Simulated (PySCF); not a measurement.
# Tl: excitation energies in def2-QZVPPD with ECP60

Each state of thallium is computed at each level; their differences give the excitation energy. How far do the methods differ?

Program: PySCF 2.14.0. Level of theory: unrestricted determinants in a Gaussian basis, no spin-orbit coupling in the energies. These are calculated values, not measurements, unless marked.

## (1) What is computed

| Item | Value |
| --- | --- |
| Element | thallium (Z = 81) |
| Basis | def2-QZVPPD with the def2 core potential (60 electrons) (8s6p5d4f1g, 88 functions) |
| Hamiltonian | scalar relativity through the core potential |
| State 1 | Tl: [Xe] 4f14 5d10 6s1 6p1 6d1, one real determinant (an excited configuration) |
| State 2 | Tl: [Xe] 4f14 5d10 6s1 6p2, high-spin 4P determinant (an excited configuration) |
| Needed too, but not shown | Tl [Xe] 4f14 5d10 6s2 6p1 (2P) |
| Methods | UHF, LDA, PBE, PBE0, r2SCAN, r2SCANh, M06-L, PW91, TPSSh, MP2 |
| Core shells frozen in the correlated runs | valence: 5s2 5p6 5d10; valence and next inner shell: nothing (for Tl) |

Outer shells as boxes (Hund's rule):

Tl [Xe] 4f14 5d10 6s1 6p1 6d1
```
[Xe] core
4f [↑↓][↑↓][↑↓][↑↓][↑↓][↑↓][↑↓]
5d [↑↓][↑↓][↑↓][↑↓][↑↓]
6s [↑ ]
6p [↑ ][  ][  ]
6d [↑ ][  ][  ][  ][  ]
```

Tl [Xe] 4f14 5d10 6s1 6p2
```
[Xe] core
4f [↑↓][↑↓][↑↓][↑↓][↑↓][↑↓][↑↓]
5d [↑↓][↑↓][↑↓][↑↓][↑↓]
6s [↑ ]
6p [↑ ][↑ ][  ]
```

The runs were made by one driver on top of PySCF. The scripts below sum up each run's settings (the driver also hands on starting orbitals that pick excited configurations, and frozen orbitals as a list rather than a count), and the logs come from the driver's own runs. The driver starts from symmetry-adapted Hartree-Fock orbitals, holds the occupation by maximum overlap and uses a logarithmic radial grid for functionals, so a plain start would take other cycles.

The integrals over 88 functions and the set-up took 1.9 s of CPU time.

## (2) Tl [Xe] 4f14 5d10 6s1 6p1 6d1: the ladder of methods

UHF:

input.py

```python
from pyscf import gto, scf, dft, mp, cc
import basis_set_exchange as bse
txt = bse.get_basis("def2-QZVPPD", elements=["Tl"], fmt="nwchem", header=False)
cut = txt.index("\nECP")
mol = gto.M(atom="Tl 0 0 0", charge=0, spin=3, symmetry="D2h",
            basis=gto.basis.parse(txt[:cut]),
            ecp={"Tl": gto.basis.parse_ecp(txt[cut:])})
mf = scf.UHF(mol)
mf.irrep_nelec = {'Ag': (4, 3), 'B1g': (1, 1), 'B2g': (2, 1), 'B3g': (1, 1), 'B1u': (1, 1), 'B2u': (2, 1), 'B3u': (1, 1)}
mf.kernel()
```

Standard output:

```text
damping factor = 0
level_shift factor = 0
DIIS = <class 'pyscf.scf.diis.CDIIS'>
diis_start_cycle = 1
diis_space = 10
diis_damp = 0
SCF conv_tol = 1e-09
SCF conv_tol_grad = None
number electrons alpha = 12  beta = 9
cycle= 1 E= -171.178135439818  delta_E= -0.00237  |g|= 0.0161  |ddm|= 0.0653
cycle= 2 E= -171.17848138175  delta_E= -0.000346  |g|= 0.00725  |ddm|= 0.0255
cycle= 3 E= -171.178584738863  delta_E= -0.000103  |g|= 0.00198  |ddm|= 0.0204
cycle= 4 E= -171.17859377581  delta_E= -9.04e-06  |g|= 0.000378  |ddm|= 0.0076
cycle= 5 E= -171.178593953734  delta_E= -1.78e-07  |g|= 9.94e-05  |ddm|= 0.00112
cycle= 6 E= -171.17859396386  delta_E= -1.01e-08  |g|= 1.37e-05  |ddm|= 0.000345
cycle= 7 E= -171.178593964272  delta_E= -4.13e-10  |g|= 2.3e-06  |ddm|= 9.69e-05
converged SCF energy = -171.178593964272  <S^2> = 3.7539832  2S+1 = 4.0019911
```

CPU time 2.2 s on a shared host, the integrals not counted.

Orbital energies by shell (radii are means over both spins):

```tsv
shell	electrons	mean orbital energy (eV)	spread (eV)	rms radius (bohr)
5s α	1	-158.79	0	0.952
5s β	1	-158.44	0	0.952
5p α	3	-99.590	0.118	1.09
5p β	3	-99.464	0.385	1.09
5d α	5	-28.164	0.270	1.48
5d β	5	-27.665	0.557	1.48
6s α	1	-17.886	0	2.62
6p α	1	-9.238	0	3.42
6d α	1	-1.470	0	7.94
```

⟨S²⟩ = 3.754, ⟨L²⟩ = 8.03.

⟨L²⟩ = 8.03 against 12 for a pure F term, so this real determinant mixes terms. Energies and moments cover only the electrons outside the core potential. Spin-orbit coupling, absent here, splits the open shell strongly.

LDA:

input.py differs from the last one in:

```diff
@@ -7,3 +7,3 @@
             ecp={"Tl": gto.basis.parse_ecp(txt[cut:])})
-mf = scf.UHF(mol)
+mf = dft.UKS(mol, xc="LDA,VWN")
 mf.irrep_nelec = {'Ag': (4, 3), 'B1g': (1, 1), 'B2g': (2, 1), 'B3g': (1, 1), 'B1u': (1, 1), 'B2u': (2, 1), 'B3u': (1, 1)}
```

Standard output:

```text
damping factor = 0
level_shift factor = 0
DIIS = <class 'pyscf.scf.diis.CDIIS'>
diis_start_cycle = 1
diis_space = 10
diis_damp = 0
SCF conv_tol = 1e-09
SCF conv_tol_grad = None
number electrons alpha = 12  beta = 9
XC functionals = LDA,VWN
    P. A. M. Dirac.,  Math. Proc. Cambridge Philos. Soc. 26, 376 (1930)
    F. Bloch.,  Z. Phys. 57, 545 (1929)
    S. H. Vosko, L. Wilk, and M. Nusair.,  Can. J. Phys. 58, 1200 (1980)
cycle= 1 E= -171.844142324719  delta_E= -0.0152  |g|= 0.0802  |ddm|= 0.413
cycle= 2 E= -171.844396370679  delta_E= -0.000254  |g|= 0.0745  |ddm|= 0.151
cycle= 3 E= -171.846110157116  delta_E= -0.00171  |g|= 0.00108  |ddm|= 0.0726
cycle= 4 E= -171.846110895473  delta_E= -7.38e-07  |g|= 0.000182  |ddm|= 0.00368
cycle= 5 E= -171.846110910354  delta_E= -1.49e-08  |g|= 9.22e-06  |ddm|= 0.000393
cycle= 6 E= -171.846110910517  delta_E= -1.63e-10  |g|= 3.73e-06  |ddm|= 7.79e-05
converged SCF energy = -171.846110910517  <S^2> = 3.7510748  2S+1 = 4.0005374
```

CPU time 1.5 s on a shared host, the integrals not counted.

PBE:

input.py differs from the last one in:

```diff
@@ -7,3 +7,3 @@
             ecp={"Tl": gto.basis.parse_ecp(txt[cut:])})
-mf = dft.UKS(mol, xc="LDA,VWN")
+mf = dft.UKS(mol, xc="PBE")
 mf.irrep_nelec = {'Ag': (4, 3), 'B1g': (1, 1), 'B2g': (2, 1), 'B3g': (1, 1), 'B1u': (1, 1), 'B2u': (2, 1), 'B3u': (1, 1)}
```

Standard output:

```text
damping factor = 0
level_shift factor = 0
DIIS = <class 'pyscf.scf.diis.CDIIS'>
diis_start_cycle = 1
diis_space = 10
diis_damp = 0
SCF conv_tol = 1e-09
SCF conv_tol_grad = None
number electrons alpha = 12  beta = 9
XC functionals = PBE
    J. P. Perdew, K. Burke, and M. Ernzerhof.,  Phys. Rev. Lett. 77, 3865 (1996)
    J. P. Perdew, K. Burke, and M. Ernzerhof.,  Phys. Rev. Lett. 78, 1396 (1997)
    J. P. Perdew, K. Burke, and M. Ernzerhof.,  Phys. Rev. Lett. 77, 3865 (1996)
    J. P. Perdew, K. Burke, and M. Ernzerhof.,  Phys. Rev. Lett. 78, 1396 (1997)
cycle= 1 E= -172.140988690535  delta_E= -0.0128  |g|= 0.0352  |ddm|= 0.36
cycle= 2 E= -172.141080611362  delta_E= -9.19e-05  |g|= 0.0321  |ddm|= 0.0746
cycle= 3 E= -172.141401659296  delta_E= -0.000321  |g|= 0.000841  |ddm|= 0.0309
cycle= 4 E= -172.14140209403  delta_E= -4.35e-07  |g|= 0.000152  |ddm|= 0.00386
cycle= 5 E= -172.14140211965  delta_E= -2.56e-08  |g|= 1.73e-05  |ddm|= 0.00123
cycle= 6 E= -172.141402120985  delta_E= -1.34e-09  |g|= 3.47e-06  |ddm|= 0.000338
cycle= 7 E= -172.141402121039  delta_E= -5.44e-11  |g|= 1.01e-06  |ddm|= 6.97e-05
converged SCF energy = -172.141402121039  <S^2> = 3.7514499  2S+1 = 4.0007249
```

CPU time 2.6 s on a shared host, the integrals not counted.

PBE0:

input.py differs from the last one in:

```diff
@@ -7,3 +7,3 @@
             ecp={"Tl": gto.basis.parse_ecp(txt[cut:])})
-mf = dft.UKS(mol, xc="PBE")
+mf = dft.UKS(mol, xc="PBE0")
 mf.irrep_nelec = {'Ag': (4, 3), 'B1g': (1, 1), 'B2g': (2, 1), 'B3g': (1, 1), 'B1u': (1, 1), 'B2u': (2, 1), 'B3u': (1, 1)}
```

Standard output:

```text
damping factor = 0
level_shift factor = 0
DIIS = <class 'pyscf.scf.diis.CDIIS'>
diis_start_cycle = 1
diis_space = 10
diis_damp = 0
SCF conv_tol = 1e-09
SCF conv_tol_grad = None
number electrons alpha = 12  beta = 9
XC functionals = PBE0
    C. Adamo and V. Barone.,  J. Chem. Phys. 110, 6158 (1999)
    M. Ernzerhof and G. E. Scuseria.,  J. Chem. Phys. 110, 5029 (1999)
cycle= 1 E= -172.111729305203  delta_E= -0.00786  |g|= 0.0181  |ddm|= 0.258
cycle= 2 E= -172.111863759393  delta_E= -0.000134  |g|= 0.0105  |ddm|= 0.0508
cycle= 3 E= -172.111900795412  delta_E= -3.7e-05  |g|= 0.00184  |ddm|= 0.0116
cycle= 4 E= -172.111903562406  delta_E= -2.77e-06  |g|= 0.000239  |ddm|= 0.00553
cycle= 5 E= -172.111903657312  delta_E= -9.49e-08  |g|= 2.85e-05  |ddm|= 0.000989
cycle= 6 E= -172.111903658725  delta_E= -1.41e-09  |g|= 1.73e-06  |ddm|= 0.000123
cycle= 7 E= -172.11190365873  delta_E= -5.66e-12  |g|= 1.92e-07  |ddm|= 1.67e-05
converged SCF energy = -172.11190365873  <S^2> = 3.7517784  2S+1 = 4.0008891
```

It used 3.1 s of CPU time after the integrals (shared host).

r2SCAN:

input.py differs from the last one in:

```diff
@@ -7,3 +7,3 @@
             ecp={"Tl": gto.basis.parse_ecp(txt[cut:])})
-mf = dft.UKS(mol, xc="PBE0")
+mf = dft.UKS(mol, xc="R2SCAN")
 mf.irrep_nelec = {'Ag': (4, 3), 'B1g': (1, 1), 'B2g': (2, 1), 'B3g': (1, 1), 'B1u': (1, 1), 'B2u': (2, 1), 'B3u': (1, 1)}
```

Standard output:

```text
damping factor = 0
level_shift factor = 0
DIIS = <class 'pyscf.scf.diis.CDIIS'>
diis_start_cycle = 1
diis_space = 10
diis_damp = 0
SCF conv_tol = 1e-09
SCF conv_tol_grad = None
number electrons alpha = 12  beta = 9
XC functionals = R2SCAN
    J. W. Furness, A. D. Kaplan, J. Ning, J. P. Perdew, and J. Sun.,  J. Phys. Chem. Lett. 11, 8208-8215 (2020)
    J. W. Furness, A. D. Kaplan, J. Ning, J. P. Perdew, and J. Sun.,  J. Phys. Chem. Lett. 11, 9248-9248 (2020)
    J. W. Furness, A. D. Kaplan, J. Ning, J. P. Perdew, and J. Sun.,  J. Phys. Chem. Lett. 11, 8208-8215 (2020)
    J. W. Furness, A. D. Kaplan, J. Ning, J. P. Perdew, and J. Sun.,  J. Phys. Chem. Lett. 11, 9248-9248 (2020)
cycle= 1 E= -172.184733099069  delta_E= -0.00877  |g|= 0.0118  |ddm|= 0.324
cycle= 2 E= -172.184800930744  delta_E= -6.78e-05  |g|= 0.00612  |ddm|= 0.0419
cycle= 3 E= -172.184812723233  delta_E= -1.18e-05  |g|= 0.00185  |ddm|= 0.00806
cycle= 4 E= -172.184814084082  delta_E= -1.36e-06  |g|= 0.000204  |ddm|= 0.00354
cycle= 5 E= -172.184814109388  delta_E= -2.53e-08  |g|= 1.21e-05  |ddm|= 0.000561
cycle= 6 E= -172.184814109673  delta_E= -2.84e-10  |g|= 1.5e-06  |ddm|= 0.000102
converged SCF energy = -172.184814109673  <S^2> = 3.7536182  2S+1 = 4.0018087
```

CPU time 4.3 s on a shared host, the integrals not counted.

r2SCANh:

input.py differs from the last one in:

```diff
@@ -7,3 +7,3 @@
             ecp={"Tl": gto.basis.parse_ecp(txt[cut:])})
-mf = dft.UKS(mol, xc="R2SCAN")
+mf = dft.UKS(mol, xc="HYB_MGGA_XC_R2SCANH")
 mf.irrep_nelec = {'Ag': (4, 3), 'B1g': (1, 1), 'B2g': (2, 1), 'B3g': (1, 1), 'B1u': (1, 1), 'B2u': (2, 1), 'B3u': (1, 1)}
```

Standard output:

```text
damping factor = 0
level_shift factor = 0
DIIS = <class 'pyscf.scf.diis.CDIIS'>
diis_start_cycle = 1
diis_space = 10
diis_damp = 0
SCF conv_tol = 1e-09
SCF conv_tol_grad = None
number electrons alpha = 12  beta = 9
XC functionals = HYB_MGGA_XC_R2SCANH
    M. Bursch, H. Neugebauer, S. Ehlert, and S. Grimme.,  J. Chem. Phys. 156, 134105 (2022)
cycle= 1 E= -172.163048383432  delta_E= -0.00764  |g|= 0.0111  |ddm|= 0.293
cycle= 2 E= -172.163138255279  delta_E= -8.99e-05  |g|= 0.00411  |ddm|= 0.0419
cycle= 3 E= -172.163145596246  delta_E= -7.34e-06  |g|= 0.00198  |ddm|= 0.00752
cycle= 4 E= -172.163147285968  delta_E= -1.69e-06  |g|= 0.000223  |ddm|= 0.00361
cycle= 5 E= -172.163147327762  delta_E= -4.18e-08  |g|= 2.26e-05  |ddm|= 0.000595
cycle= 6 E= -172.163147328658  delta_E= -8.96e-10  |g|= 2.12e-06  |ddm|= 0.000169
converged SCF energy = -172.163147328658  <S^2> = 3.7534694  2S+1 = 4.0017343
```

CPU time 4.3 s on a shared host, the integrals not counted.

M06-L:

input.py differs from the last one in:

```diff
@@ -7,3 +7,3 @@
             ecp={"Tl": gto.basis.parse_ecp(txt[cut:])})
-mf = dft.UKS(mol, xc="HYB_MGGA_XC_R2SCANH")
+mf = dft.UKS(mol, xc="M06L")
 mf.irrep_nelec = {'Ag': (4, 3), 'B1g': (1, 1), 'B2g': (2, 1), 'B3g': (1, 1), 'B1u': (1, 1), 'B2u': (2, 1), 'B3u': (1, 1)}
```

Standard output:

```text
damping factor = 0
level_shift factor = 0
DIIS = <class 'pyscf.scf.diis.CDIIS'>
diis_start_cycle = 1
diis_space = 10
diis_damp = 0
SCF conv_tol = 1e-09
SCF conv_tol_grad = None
number electrons alpha = 12  beta = 9
XC functionals = M06L
    Y. Zhao and D. G. Truhlar.,  J. Chem. Phys. 125, 194101 (2006)
    Y. Zhao and D. G. Truhlar.,  J. Chem. Phys. 125, 194101 (2006)
    Y. Zhao and D. G. Truhlar.,  Theor. Chem. Acc. 120, 215 (2008)
cycle= 1 E= -172.209248233279  delta_E= -0.00747  |g|= 0.0143  |ddm|= 0.273
cycle= 2 E= -172.209325154325  delta_E= -7.69e-05  |g|= 0.00872  |ddm|= 0.0426
cycle= 3 E= -172.187334547184  delta_E= 0.022  |g|= 0.138  |ddm|= 1.03
cycle= 4 E= -172.192382313429  delta_E= -0.00505  |g|= 0.122  |ddm|= 0.185
cycle= 5 E= -172.179634991471  delta_E= 0.0127  |g|= 0.16  |ddm|= 1.72
cycle= 6 E= -172.203429845283  delta_E= -0.0238  |g|= 0.0749  |ddm|= 1.25
cycle= 7 E= -172.207345069314  delta_E= -0.00392  |g|= 0.046  |ddm|= 0.353
cycle= 8 E= -172.209244520033  delta_E= -0.0019  |g|= 0.0112  |ddm|= 0.154
cycle= 9 E= -172.209343264498  delta_E= -9.87e-05  |g|= 0.00306  |ddm|= 0.0534
cycle= 10 E= -172.209346977398  delta_E= -3.71e-06  |g|= 0.00264  |ddm|= 0.0043
[... 99 lines left out ...]
cycle= 44 E= -172.209350005865  delta_E= 1.27e-06  |g|= 0.00329  |ddm|= 0.00362
cycle= 45 E= -172.209344814495  delta_E= 5.19e-06  |g|= 0.00358  |ddm|= 0.00282
cycle= 46 E= -172.209341794402  delta_E= 3.02e-06  |g|= 0.00384  |ddm|= 0.0032
cycle= 47 E= -172.209347064252  delta_E= -5.27e-06  |g|= 0.00335  |ddm|= 0.0043
cycle= 48 E= -172.209345083529  delta_E= 1.98e-06  |g|= 0.00326  |ddm|= 0.00634
cycle= 49 E= -172.209346658912  delta_E= -1.58e-06  |g|= 0.00323  |ddm|= 0.00271
cycle= 50 E= -172.209348679121  delta_E= -2.02e-06  |g|= 0.0036  |ddm|= 0.00222
cycle= 51 E= -172.209349016207  delta_E= -3.37e-07  |g|= 0.00369  |ddm|= 0.000489
cycle= 52 E= -172.209349069832  delta_E= -5.36e-08  |g|= 0.00374  |ddm|= 0.000527
cycle= 53 E= -172.209346245422  delta_E= 2.82e-06  |g|= 0.00357  |ddm|= 0.00511
[... the stored log ends here ...]
```

CPU time 96 s on a shared host, the integrals not counted.

This run did not converge, so its energy enters no difference.

PW91:

input.py differs from the last one in:

```diff
@@ -7,3 +7,3 @@
             ecp={"Tl": gto.basis.parse_ecp(txt[cut:])})
-mf = dft.UKS(mol, xc="M06L")
+mf = dft.UKS(mol, xc="PW91,PW91")
 mf.irrep_nelec = {'Ag': (4, 3), 'B1g': (1, 1), 'B2g': (2, 1), 'B3g': (1, 1), 'B1u': (1, 1), 'B2u': (2, 1), 'B3u': (1, 1)}
```

Standard output:

```text
damping factor = 0
level_shift factor = 0
DIIS = <class 'pyscf.scf.diis.CDIIS'>
diis_start_cycle = 1
diis_space = 10
diis_damp = 0
SCF conv_tol = 1e-09
SCF conv_tol_grad = None
number electrons alpha = 12  beta = 9
XC functionals = PW91,PW91
    J. P. Perdew. In P. Ziesche and H. Eschrig, editors, Proceedings of the 75. WE-Heraeus-Seminar and 21st Annual International Symposium on Electronic Structure of Solids, 11. Berlin, 1991. Akademie Verlag.
    J. P. Perdew, J. A. Chevary, S. H. Vosko, K. A. Jackson, M. R. Pederson, D. J. Singh, and C. Fiolhais.,  Phys. Rev. B 46, 6671 (1992)
    J. P. Perdew, J. A. Chevary, S. H. Vosko, K. A. Jackson, M. R. Pederson, D. J. Singh, and C. Fiolhais.,  Phys. Rev. B 48, 4978 (1993)
    J. P. Perdew. In P. Ziesche and H. Eschrig, editors, Proceedings of the 75. WE-Heraeus-Seminar and 21st Annual International Symposium on Electronic Structure of Solids, 11. Berlin, 1991. Akademie Verlag.
    J. P. Perdew, J. A. Chevary, S. H. Vosko, K. A. Jackson, M. R. Pederson, D. J. Singh, and C. Fiolhais.,  Phys. Rev. B 46, 6671 (1992)
    J. P. Perdew, J. A. Chevary, S. H. Vosko, K. A. Jackson, M. R. Pederson, D. J. Singh, and C. Fiolhais.,  Phys. Rev. B 48, 4978 (1993)
cycle= 1 E= -172.210225106926  delta_E= -0.0132  |g|= 0.0334  |ddm|= 0.371
cycle= 2 E= -172.210312584559  delta_E= -8.75e-05  |g|= 0.0304  |ddm|= 0.0706
cycle= 3 E= -172.21060145872  delta_E= -0.000289  |g|= 0.000862  |ddm|= 0.0291
cycle= 4 E= -172.210601935243  delta_E= -4.77e-07  |g|= 0.000154  |ddm|= 0.00415
cycle= 5 E= -172.210601964971  delta_E= -2.97e-08  |g|= 1.86e-05  |ddm|= 0.00137
cycle= 6 E= -172.210601966536  delta_E= -1.56e-09  |g|= 3.65e-06  |ddm|= 0.000361
cycle= 7 E= -172.210601966597  delta_E= -6.15e-11  |g|= 1.1e-06  |ddm|= 7.26e-05
converged SCF energy = -172.210601966597  <S^2> = 3.7514621  2S+1 = 4.000731
```

CPU time 2.1 s on a shared host, the integrals not counted.

TPSSh:

input.py differs from the last one in:

```diff
@@ -7,3 +7,3 @@
             ecp={"Tl": gto.basis.parse_ecp(txt[cut:])})
-mf = dft.UKS(mol, xc="PW91,PW91")
+mf = dft.UKS(mol, xc="TPSSH")
 mf.irrep_nelec = {'Ag': (4, 3), 'B1g': (1, 1), 'B2g': (2, 1), 'B3g': (1, 1), 'B1u': (1, 1), 'B2u': (2, 1), 'B3u': (1, 1)}
```

Standard output:

```text
damping factor = 0
level_shift factor = 0
DIIS = <class 'pyscf.scf.diis.CDIIS'>
diis_start_cycle = 1
diis_space = 10
diis_damp = 0
SCF conv_tol = 1e-09
SCF conv_tol_grad = None
number electrons alpha = 12  beta = 9
XC functionals = TPSSH
    V. N. Staroverov, G. E. Scuseria, J. Tao, and J. P. Perdew.,  J. Chem. Phys. 119, 12129 (2003)
cycle= 1 E= -172.056417273431  delta_E= -0.00947  |g|= 0.0277  |ddm|= 0.299
cycle= 2 E= -172.05654640558  delta_E= -0.000129  |g|= 0.0218  |ddm|= 0.0634
cycle= 3 E= -172.056693213592  delta_E= -0.000147  |g|= 0.00108  |ddm|= 0.0217
cycle= 4 E= -172.056694358669  delta_E= -1.15e-06  |g|= 0.000181  |ddm|= 0.00393
cycle= 5 E= -172.056694400714  delta_E= -4.2e-08  |g|= 1.67e-05  |ddm|= 0.000851
cycle= 6 E= -172.056694401608  delta_E= -8.95e-10  |g|= 1.98e-06  |ddm|= 0.000202
converged SCF energy = -172.056694401608  <S^2> = 3.751823  2S+1 = 4.0009114
```

It used 5.2 s of CPU time after the integrals (shared host).

## (3) Tl [Xe] 4f14 5d10 6s1 6p1 6d1, continued

MP2 (valence):

Changes to input.py since step 2:

```diff
@@ -7,4 +7,5 @@
             ecp={"Tl": gto.basis.parse_ecp(txt[cut:])})
-mf = dft.UKS(mol, xc="TPSSH")
+mf = scf.UHF(mol)
 mf.irrep_nelec = {'Ag': (4, 3), 'B1g': (1, 1), 'B2g': (2, 1), 'B3g': (1, 1), 'B1u': (1, 1), 'B2u': (2, 1), 'B3u': (1, 1)}
 mf.kernel()
+mp.UMP2(mf, frozen=9).kernel()
```

This step left no log, only its results.

It used 0.12 s of CPU time after the integrals (shared host).

With 3 electrons correlated, the MP2 correlation energy is -0.00427 hartree (-0.00427 same spin, 0.00000 opposite spin); the SCS form gives -0.00142. Largest pairs of shells: 6s-6p -0.0021, 6s-6d -0.0011, 6p-6d -0.0010, 6s-6s 0.0000, 6p-6p 0.0000.

MP2 (valence and next inner shell):

input.py differs from the last one in:

```diff
@@ -10,2 +10,2 @@
 mf.kernel()
-mp.UMP2(mf, frozen=9).kernel()
+mp.UMP2(mf, frozen=0).kernel()
```

No log was kept for this step.

CPU time 0.5 s on a shared host, the integrals not counted.

With 21 electrons correlated, the MP2 correlation energy is -0.49491 hartree (-0.17817 same spin, -0.31674 opposite spin); the SCS form gives -0.43948. Largest pairs of shells: 5d-5d -0.2813, 5p-5d -0.0782, 5d-6s -0.0444, 5p-5p -0.0288, 5d-6p -0.0220.

Radial density 4πr²ρ of Tl at UHF, the electrons outside the core potential:

```tsv
r (bohr)	density	spin density
0.0219	1.05e-05	0.000
0.0369	1.90e-05	0.000
0.0620	3.93e-05	0.000
0.104	0.000178	0.000
0.175	0.00199	0.000
0.295	0.0574	0.001
0.496	2.52	0.057
0.835	18.3	0.033
1.40	11.1	0.175
2.36	2.13	0.940
3.97	0.394	0.374
6.68	0.176	0.176
11.2	0.0493	0.049
```

[end of part 1 of 2]
